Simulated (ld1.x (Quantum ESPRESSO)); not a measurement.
**Pseudopotential generation for zirconium: PAW, PBE**

Aim: build the potential from the settings below, then test how well it stands in for the atom: other configurations, scattering, ghost states and the plane-wave cutoff that it needs.

Method: ld1.x (Quantum ESPRESSO) 7.5, PBE, scalar-relativistic.

## (1) Settings

The settings as typed:

| Item | Value |
| --- | --- |
| element | zirconium (Zr, Z = 40) |
| type | PAW |
| frozen core | [Ar] 3d10 |
| valence charge | 12 |
| reference configuration | 4s2 4p6 4d2.5 5s1.5 5p0 |
| partial waves | 4s (bound): rcut 1.55, rcutus 1.85 bohr; 5s (bound): rcut 1.55, rcutus 1.85 bohr; 4p (bound): rcut 2.70, rcutus 3.05 bohr; 5p (bound, empty): rcut 2.70, rcutus 3.05 bohr; 4d (bound): rcut 2.55, rcutus 3.30 bohr; 4d channel at 1.45 Ry: rcut 2.55, rcutus 3.30 bohr |
| local potential | all-electron potential smoothed inside 1.65 bohr (lloc = -1) |
| core correction | a·sin(br)/r model core, default radius (core density twice the valence density) |
| augmentation charge | GAUSS, radius 1.60 bohr |

## (2) The generation run

File Zr.in:

```
 &input
   title='Zr', zed=40., rel=1, dft='PBE', iswitch=3,
   config='[Kr] 4d2.5 5s1.5 5p0',
   nld=3, rlderiv=3.60, eminld=-6.0, emaxld=5.0, deld=0.02
 /
 &inputp
   pseudotype=3, lpaw=.true., tm=.true., lloc=-1, rcloc=1.65,
   nlcc=.true.,
   which_augfun='GAUSS', rmatch_augfun=1.60,
   file_pseudopw='Zr.UPF', file_wfcaegen='ae.wfc', file_wfcncgen='nc.wfc', file_beta='beta', file_chi='chi', file_wfcusgen='us.wfc'
 /
6
4S  1  0   2.00   0.00  1.55  1.85  0.0
5S  2  0   1.50   0.00  1.55  1.85  0.0
4P  2  1   6.00   0.00  2.70  3.05  0.0
5P  3  1   0.00   0.00  2.70  3.05  0.0
4D  3  2   2.50   0.00  2.55  3.30  0.0
4D  3  2   0.00   1.45  2.55  3.30  0.0
 &test
   configts(1)='4s2 4p6 4d2.5 5s1.5 5p0'
 /
```

Launch:

```bash
ld1.x < Zr.in > Zr.out
```

Output in Zr.out (without the banner and most projector matrices):

```text
     Program LD1 v.7.5
     --------------------------- All-electron run ----------------------------

     Zr
     scalar relativistic calculation

     atomic number is 40.00
     dft =PBE   lsd =0 sic =0 latt =0  beta=0.20 tr2=1.0E-14
     Exchange-correlation= PBE
                           (   1   4   3   4   0   0   0)
     mesh =1225 r(mesh) = 100.59681 a.u. xmin = -7.00 dx = 0.01250
     1 Ry =  13.60569312 eV, c = 137.03599908

     n l     nl                  e(Ry)          e(Ha)          e(eV)
     1 0     1S 1( 2.00)     -1310.0408      -655.0204    -17824.0137
     2 0     2S 1( 2.00)      -181.4403       -90.7201     -2468.6205
     2 1     2P 1( 6.00)      -161.7880       -80.8940     -2201.2383
     3 0     3S 1( 2.00)       -29.6617       -14.8309      -403.5685
     3 1     3P 1( 6.00)       -23.2590       -11.6295      -316.4552
     4 0     4S 1( 2.00)        -3.9236        -1.9618       -53.3828
     4 1     4P 1( 6.00)        -2.3088        -1.1544       -31.4122
     3 2     3D 1(10.00)       -12.7518        -6.3759      -173.4976
     4 2     4D 1( 2.50)        -0.2139        -0.1069        -2.9100
     5 0     5S 1( 1.50)        -0.3027        -0.1513        -4.1180
     5 1     5P 1( 0.00)        -0.0961        -0.0480        -1.3073

     final scf error:  9.3E-15 reached in  26 iterations

     Etot =   -7197.029014 Ry,   -3598.514507 Ha,  -97920.568163 eV

     Ekin =    7400.117702 Ry,    3700.058851 Ha,  100683.730524 eV
     Encl =  -17332.526128 Ry,   -8666.263064 Ha, -235821.031549 eV
     Eh   =    2963.264226 Ry,    1481.632113 Ha,   40317.263705 eV
     Exc  =    -227.884814 Ry,    -113.942407 Ha,   -3100.530843 eV

     normalization and overlap integrals

     s(1S/1S) =  1.000000  <r> =   0.0371  <r2> =    0.0019  r(max) =   0.0241
     s(2S/2S) =  1.000000  <r> =   0.1626  <r2> =    0.0312  r(max) =   0.1368
     s(2P/2P) =  1.000000  <r> =   0.1417  <r2> =    0.0245  r(max) =   0.1093
     s(3S/3S) =  1.000000  <r> =   0.4585  <r2> =    0.2410  r(max) =   0.4060
     s(3P/3P) =  1.000000  <r> =   0.4621  <r2> =    0.2489  r(max) =   0.4010
     s(4S/4S) =  1.000000  <r> =   1.2152  <r2> =    1.6759  r(max) =   1.0764
     s(4P/4P) =  1.000000  <r> =   1.3740  <r2> =    2.1702  r(max) =   1.1748
     s(3D/3D) =  1.000000  <r> =   0.4525  <r2> =    0.2477  r(max) =   0.3495
     s(4D/4D) =  1.000000  <r> =   2.4024  <r2> =    7.3466  r(max) =   1.6260
     s(5S/5S) =  1.000000  <r> =   3.8154  <r2> =   16.6757  r(max) =   3.1935
     s(5P/5P) =  1.000000  <r> =   5.3856  <r2> =   33.8843  r(max) =   4.2572

     ------------------------ End of All-electron run ------------------------

     --------------------- Generating PAW atomic setup --------------------

      Generating local potential from pseudized AE potential:
      Matching radius rcloc =   1.6500

      Local pseudo, rcloc= 1.667 Estimated cut-off energy=     8.97 Ry

      Computing core charge for nlcc:

       r > 0.80 : true rho core
       r < 0.80 : rho core = a sin(br)/r    a=  20.56  b=   3.40

      Integrated core pseudo-charge :   6.15
      Wfc-us  4S rcutus= 1.842  Estimated cut-off energy=    15.87 Ry
      Wfc-us  5S rcutus= 1.842  Estimated cut-off energy=    31.52 Ry
      Wfc-us  4P rcutus= 3.038  Estimated cut-off energy=     9.72 Ry
      Wfc-us  5P rcutus= 3.038  Estimated cut-off energy=     7.52 Ry
      Wfc-us  4D rcutus= 3.274  Estimated cut-off energy=    10.86 Ry
      Wfc-us  4D rcutus= 3.274  Estimated cut-off energy=    10.11 Ry

     Required augmentation: GAUSS   radius:    1.600000
     Message from routine us2paw:
     GAUSS augmentation functions are ususally harder than BESSEL; use BESSEL instead unless you have discontinuity in local potential

     Estimated PAW energy = -306.639726 Ryd

     The PAW screened D coefficients
     8.04264     3.12122     0.00000     0.00000     0.00000     0.00000
     3.12122     1.15503     0.00000     0.00000     0.00000     0.00000
     0.00000     0.00000    -1.67810    -0.23996     0.00000     0.00000
     0.00000     0.00000    -0.23996     0.06439     0.00000     0.00000
     0.00000     0.00000     0.00000     0.00000    -0.19665     0.03182
     0.00000     0.00000     0.00000     0.00000     0.03182     0.24806

     The PAW descreened D coefficients (US)
     3.05405     0.72163     0.00000     0.00000     0.00000     0.00000
     0.72163     0.10906     0.00000     0.00000     0.00000     0.00000
     0.00000     0.00000     9.85720     2.16380     0.00000     0.00000
     0.00000     0.00000     2.16380     0.21573     0.00000     0.00000
     0.00000     0.00000     0.00000     0.00000     5.86783     4.09646
     0.00000     0.00000     0.00000     0.00000     4.09646     2.05194

     ------------------- End of pseudopotential generation -------------------

     [... the all-electron block is printed once more ...]


     Computing logarithmic derivative in   3.59624

       Warning: n=3, l=1 expected 1 nodes, found 0
       Setting wfc to zero for this iteration
       (This warning will only be printed once per wavefunction)

       Zero norm: self consistency problem; state:  5 (l=  1, j=0.0)
     Computing logarithmic derivative in   3.59624
     Computing the partial wave expansion
     R is outside the sphere for l=    0 j= 0.00
     R is outside the sphere for l=    0 j= 0.00
     R is outside the sphere for l=    1 j= 0.00
     R is outside the sphere for l=    1 j= 0.00
     R is outside the sphere for l=    2 j= 0.00
     R is outside the sphere for l=    2 j= 0.00

     ---------------------- Testing the pseudopotential ----------------------

     Zr
     scalar relativistic calculation

     atomic number is 40.00   valence charge is 12.00
     dft = SLA  PW   PBX  PBC   lsd =0 sic =0 latt =0  beta=0.20 tr2=1.0E-14
     mesh =1225 r(mesh) = 100.59681 xmin = -7.00 dx = 0.01250

     n l     nl             e AE (Ry)        e PS (Ry)    De AE-PS (Ry)
     1 0     4S   1( 2.00)       -3.92356       -3.92366        0.00010
     2 1     4P   1( 6.00)       -2.30875       -2.30876        0.00001
     3 2     4D   1( 2.50)       -0.21388       -0.21383       -0.00004
     2 0     5S   1( 1.50)       -0.30267       -0.30271        0.00004
     3 1     5P   1( 0.00)       -0.09608       -0.09608        0.00000

     eps = 9.1E-15  iter = 12

     Etot =   -7197.029014 Ry,   -3598.514507 Ha,  -97920.568163 eV
     Etotps =  -306.639717 Ry,    -153.319858 Ha,   -4172.045885 eV

     Ekin =     136.614823 Ry,      68.307412 Ha,    1858.739359 eV
     Encl =    -290.055861 Ry,    -145.027931 Ha,   -3946.411037 eV
     Ehrt =      74.685485 Ry,      37.342743 Ha,    1016.147794 eV
     Ecxc =    -227.884164 Ry,    -113.942082 Ha,   -3100.522002 eV
     (Ecc =     -13.122681 Ry,      -6.561340 Ha,    -178.543169 eV)

     ---------------------- End of pseudopotential test ----------------------
```

Wall time 2.4 s (1 thread, shared host). This counts the later configuration tests of the new file too.

All-electron and pseudo partial waves u(r) = r·R(r), from the program's wave files:

```
r (bohr)    4d AE   4d PS    5s AE    5s PS
   0.165  -0.2011  0.0009  -0.0451  -0.1814
   0.330  -0.2803  0.0070   0.1610  -0.3314
   0.495  -0.1182  0.0226   0.0480  -0.4265
   0.660   0.1080  0.0508  -0.1378  -0.4560
   0.825   0.3107  0.0926  -0.2466  -0.4235
   0.990   0.4647  0.1470  -0.2599  -0.3428
   1.155   0.5686  0.2110  -0.2023  -0.2331
   1.320   0.6299  0.2801  -0.1046  -0.1117
   1.485   0.6587  0.3491   0.0088   0.0089
   1.650   0.6645  0.4125   0.1219   0.1223
   1.815   0.6548  0.4655   0.2255   0.2255
   1.980   0.6353  0.5047   0.3153   0.3153
   2.145   0.6098  0.5281   0.3900   0.3900
   2.310   0.5811  0.5358   0.4499   0.4499
   2.475   0.5509  0.5297   0.4960   0.4960
   2.640   0.5205  0.5128   0.5299   0.5299
   2.805   0.4905  0.4887   0.5531   0.5531
   2.970   0.4613  0.4612   0.5671   0.5671
   3.135   0.4331  0.4332   0.5732   0.5732
   3.300   0.4062  0.4062   0.5727   0.5727
   3.465   0.3803  0.3803   0.5667   0.5667
   3.630   0.3557  0.3557   0.5561   0.5561
   3.795   0.3323  0.3323   0.5419   0.5419
   3.960   0.3101  0.3101   0.5248   0.5248
   4.125   0.2891  0.2891   0.5054   0.5054
   4.290   0.2693  0.2693   0.4845   0.4845
```

## (3) Testing the new file in other configurations

File Zr.test.in:

```
 &input
   title='Zr', zed=40., rel=1, dft='PBE', iswitch=2,
   config='[Kr] 4d2.5 5s1.5 5p0'
 /
 &test
   file_pseudo='Zr.UPF', nconf=8,
   configts(1)='4s2 4p6 4d2.5 5s1.5 5p0',
   configts(2)='4s2 4p6 4d2 5s2 5p0',
   configts(3)='4s2 4p6 4d2 5s1 5p0',
   configts(4)='4s2 4p6 4d2 5s0 5p0',
   configts(5)='4s2 4p6 4d1 5s2 5p1',
   configts(6)='4s2 4p6 4d3 5s0 5p0',
   configts(7)='4s2 4p6 4d0 5s0 5p0',
   configts(8)='4s2 4p5 4d2 5s2 5p0'
 /
```

Launch:

```bash
ld1.x < Zr.test.in > Zr.test.out
```

Zr.test.out, the pseudopotential blocks, each with the warnings that came before it:

```text
     Warning: n=3, l=1 expected 1 nodes, found 0
     ---------------------- Testing the pseudopotential ----------------------

     Zr
     scalar relativistic calculation

     atomic number is 40.00   valence charge is 12.00
     dft =SLA  PW   PBX  PBC   lsd =0 sic =0 latt =0  beta=0.20 tr2=1.0E-14
     mesh =1225 r(mesh) = 100.59681 xmin = -7.00 dx = 0.01250

     n l     nl             e AE (Ry)        e PS (Ry)    De AE-PS (Ry)
     1 0     4S   1( 2.00)       -3.92356       -3.92366        0.00010
     2 1     4P   1( 6.00)       -2.30875       -2.30876        0.00001
     3 2     4D   1( 2.50)       -0.21388       -0.21383       -0.00004
     2 0     5S   1( 1.50)       -0.30267       -0.30271        0.00004
     3 1     5P   1( 0.00)       -0.09608       -0.09608        0.00000

     eps = 9.1E-15  iter = 12

     Etot =   -7197.029014 Ry,   -3598.514507 Ha,  -97920.568163 eV
     Etotps =  -306.639717 Ry,    -153.319858 Ha,   -4172.045885 eV

     Ekin =     136.614823 Ry,      68.307412 Ha,    1858.739359 eV
     Encl =    -290.055861 Ry,    -145.027931 Ha,   -3946.411037 eV
     Ehrt =      74.685485 Ry,      37.342743 Ha,    1016.147794 eV
     Ecxc =    -227.884164 Ry,    -113.942082 Ha,   -3100.522002 eV
     (Ecc =     -13.122681 Ry,      -6.561340 Ha,    -178.543169 eV)

     ---------------------- End of pseudopotential test ----------------------

     ---------------------- Testing the pseudopotential ----------------------

     Zr
     [...]
     n l     nl             e AE (Ry)        e PS (Ry)    De AE-PS (Ry)
     1 0     4S   1( 2.00)       -4.00601       -4.00004       -0.00597  !
     2 1     4P   1( 6.00)       -2.38587       -2.38573       -0.00014
     3 2     4D   1( 2.00)       -0.26451       -0.26785        0.00334
     2 0     5S   1( 2.00)       -0.32628       -0.32512       -0.00116
     3 1     5P   1( 0.00)       -0.10799       -0.10799        0.00000

     eps = 6.2E-15  iter = 18

     Etot =   -7197.066779 Ry,   -3598.533389 Ha,  -97921.081979 eV
     Etotps =  -306.676714 Ry,    -153.338357 Ha,   -4172.549258 eV
     dEtot_ae =      -0.037765 Ry
     dEtot_ps =      -0.036997 Ry,   Delta E=      -0.000768 Ry

     [...]
     ---------------------- End of pseudopotential test ----------------------

     Warning: n=2, l=1 expected 0 nodes, found 1
     ---------------------- Testing the pseudopotential ----------------------

     Zr
     [...]
     n l     nl             e AE (Ry)        e PS (Ry)    De AE-PS (Ry)
     1 0     4S   1( 2.00)       -4.49658       -4.49674        0.00016
     2 1     4P   1( 6.00)       -2.87681       -2.87687        0.00006
     3 2     4D   1( 2.00)       -0.73368       -0.73364       -0.00004
     2 0     5S   1( 1.00)       -0.73090       -0.73099        0.00010
     3 1     5P   1( 0.00)       -0.46021       -0.46049        0.00027

     eps = 8.6E-15  iter = 24

     Etot =   -7196.542213 Ry,   -3598.271106 Ha,  -97913.944892 eV
     Etotps =  -306.152957 Ry,    -153.076478 Ha,   -4165.423180 eV
     dEtot_ae =       0.486801 Ry
     dEtot_ps =       0.486760 Ry,   Delta E=       0.000041 Ry

     [...]
     ---------------------- End of pseudopotential test ----------------------

     ---------------------- Testing the pseudopotential ----------------------

     Zr
     [...]
     n l     nl             e AE (Ry)        e PS (Ry)    De AE-PS (Ry)
     1 0     4S   1( 2.00)       -5.07046       -5.07361        0.00315
     2 1     4P   1( 6.00)       -3.44852       -3.44973        0.00121
     3 2     4D   1( 2.00)       -1.27152       -1.27086       -0.00066
     2 0     5S   1( 0.00)       -1.17881       -1.17629       -0.00251
     3 1     5P   1( 0.00)       -0.85757       -0.85971        0.00214

     eps = 8.3E-15  iter = 13

     Etot =   -7195.591120 Ry,   -3597.795560 Ha,  -97901.004620 eV
     Etotps =  -305.201886 Ry,    -152.600943 Ha,   -4152.483196 eV
     dEtot_ae =       1.437894 Ry
     dEtot_ps =       1.437831 Ry,   Delta E=       0.000063 Ry

     [...]
     ---------------------- End of pseudopotential test ----------------------
```

4 tests gave no usable energy difference (4s2 4p6 4d1 5s2 5p1; 4s2 4p6 4d3 5s0 5p0; 4s2 4p6 4d0 5s0 5p0; 4s2 4p5 4d2 5s2 5p0); the test run stopped with "negative rho".

The tests as a table, with energies relative to 4s2 4p6 4d2.5 5s1.5 5p0. A star marks tests that logged a warning. The frozen-core shift comes from a second all-electron run, not shown, with the core orbitals held at their reference shape; it is that run's ΔE less the relaxed one.

| valence configuration | charge | ΔE all-electron (eV) | error AE − PS (meV) | frozen-core shift (meV) |
| --- | --- | --- | --- | --- |
| 4s2 4p6 4d2 5s2 5p0 | 0 | -0.514 | -10 | -1.3 |
| 4s2 4p6 4d2 5s1 5p0 * | +1 | 6.623 | +0.6 | -0.4 |
| 4s2 4p6 4d2 5s0 5p0 | +2 | 19.564 | +0.9 | +1.0 |

## (4) Does it scatter like the atom?

Taken from the files of the generation run. The phase is arctan(r·u′/u) with u = r·R, unwrapped, with energies in Ry. A pole is an energy at which the radial function vanishes at the test radius. The pseudo phase is shifted by a multiple of π to meet the all-electron one at the reference energy. Levels narrower than the energy grid can be missing from the poles. The last column is the largest difference on the grid between −1 and +1 Ry.

```tsv
channel	radius (bohr)	reference (Ry)	poles AE	poles PS	window around the reference with phases within 0.05 rad (Ry)	largest difference near zero (rad)
p	3.60	-0.10	-2.29, 1.45	-2.29, 1.36, 4.69	below 2.0	0.008
d	3.60	-0.21	-0.01, 2.93	-0.01, 2.86	below 3.8	0.003
```

Phases (rad) along the scan:

```
E (Ry)    p AE    p PS    d AE    d PS
 -6.00   1.453   1.453   1.457   1.457
 -5.48   1.447   1.447   1.451   1.451
 -4.96   1.440   1.440   1.445   1.445
 -4.44   1.432   1.432   1.438   1.438
 -3.92   1.421   1.421   1.429   1.429
 -3.40   1.408   1.408   1.419   1.418
 -2.88   1.389   1.388   1.405   1.405
 -2.36   1.254   1.254   1.387   1.386
 -1.84  -1.785  -1.786   1.361   1.360
 -1.32  -1.840  -1.840   1.317   1.316
 -0.80  -1.940  -1.941   1.216   1.214
 -0.28  -2.252  -2.252  -0.278  -0.279
  0.24  -3.817  -3.822  -1.750  -1.751
  0.76  -4.516  -4.524  -2.055  -2.059
  1.28  -4.681  -4.695  -3.424  -3.426
  1.80  -4.769  -4.800  -4.419  -4.420
  2.32  -4.853  -4.948  -4.613  -4.617
  2.84  -4.992  -5.784  -4.700  -4.710
  3.36  -5.517  -7.554  -4.764  -4.785
  3.88  -7.277  -7.751  -4.832  -4.892
  4.40  -7.641  -7.826  -4.950  -5.265
  4.92  -7.747  -7.874  -5.401  -7.320
```

## (5) Cutoff and ghost test in a Bessel basis

A separate test, outside the generator: the pseudo-atom's Hamiltonian at the reference potential is diagonalised in spherical Bessel functions j_l(qr) that vanish at 20 bohr, with q² up to the cutoff.

No cutoffs are read. The overlap operator is not positive in s (lowest eigenvalue -0.231), so the test is not defined there. The ghost test is not conclusive.

## (6) What came out

| quantity | value |
| --- | --- |
| cutoffs | not determined |
| bound ghosts | not determined |
| largest test error (AE − PS) | -10 meV, for 4s2 4p6 4d2 5s2 5p0 (4 tests unsolved) |
| largest phase difference near zero energy, channels read | 0.008 rad |
| lowest eigenvalue of the overlap (Bessel basis) | -0.231 (s) |

**Reading.** The overlap operator is not positive definite in s, so a plane-wave run would break down once the basis is large enough. By total energies transferability is good where solved: the largest error is 10 meV on 0.5 eV, for 4s2 4p6 4d2 5s2 5p0. Freezing the core alone would shift it much less, so the error comes from the pseudisation. The test run broke off, so later configurations gave nothing; the verdict rests on few tests. No cutoffs are read. Ghosts could not be judged. Near zero energy the phases of the channels with partial waves agree within 0.008 rad. All of this concerns the isolated atom, not yet a solid.
